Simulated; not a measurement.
# MnPt: the cost of one run

Program: an electronic-structure code. Level of theory: DFT PBE, scalar-relativistic, plane waves, PAW. These are calculated values, not measurements.

1 further run of the same task is left out (it didn't finish).

## (1) The system as given

It takes space group Pm-3m (No. 221, cubic). The conventional cell has a = 4.498 Å, b = 4.498 Å, c = 4.498 Å, α = 90.00°, β = 90.00°, γ = 90.00°. Mn (site symmetry 4/mmm) is surrounded by 4 Pt at 2.25 Å. Pt (site symmetry 4/mmm) is surrounded by 4 Mn at 2.25 Å.

Structure file:

```
Mn Pt
1.0
     4.49827    0.00000    0.00000
     0.00000    4.49827    0.00000
     0.00000    0.00000    4.49827
Mn Pt
3 3
Direct
  0.50000 0.00000 0.00000
  0.00000 0.50000 0.00000
  0.00000 0.00000 0.50000
  0.00000 0.50000 0.50000
  0.50000 0.00000 0.50000
  0.50000 0.50000 0.00000
```

A structure generator made this guess: random cell by space group and Wyckoff sites (Pm-3m, No. 221). The dimensions are guesses.

## (2) A first look at the guess

File input.yaml:

```yaml
crystal:
  lattice:
    - [4.49826929, 0.0, 0.0]
    - [0.0, 4.49826929, 0.0]
    - [0.0, 0.0, 4.49826929]
  atoms:
    - { symbol: Mn, position: [0.5, 0.0, 0.0], spin: -4.0 }
    - { symbol: Mn, position: [0.0, 0.5, 0.0], spin: -4.0 }
    - { symbol: Mn, position: [0.0, 0.0, 0.5], spin: 4.0 }
    - { symbol: Pt, position: [0.0, 0.5, 0.5] }
    - { symbol: Pt, position: [0.5, 0.0, 0.5] }
    - { symbol: Pt, position: [0.5, 0.5, 0.0] }
basis:
  ecutwfc: 420
kpoints:
  mp_grid: { grid: [4, 4, 4] }
hamiltonian:
  xc: pbe
scf:
  occupations: { method: gaussian, width: 0.1 }
  lower_state_search: "off"
output:
  forces: true
  stress: true
  eigenvalues: true
  populations: true
magnetization:
  spin_polarized: true
```

The run is started by

```
> dft run input.yaml --threads 1 --pin off --max-ram 2560MiB --backend cpu --events-out ev --progress --plain --runs-dir out
```

What time and memory should one allow on 1 thread of AMD EPYC 9R45 (Zen 5), shared host?

About 8 s, with a peak of 0.52 GiB.
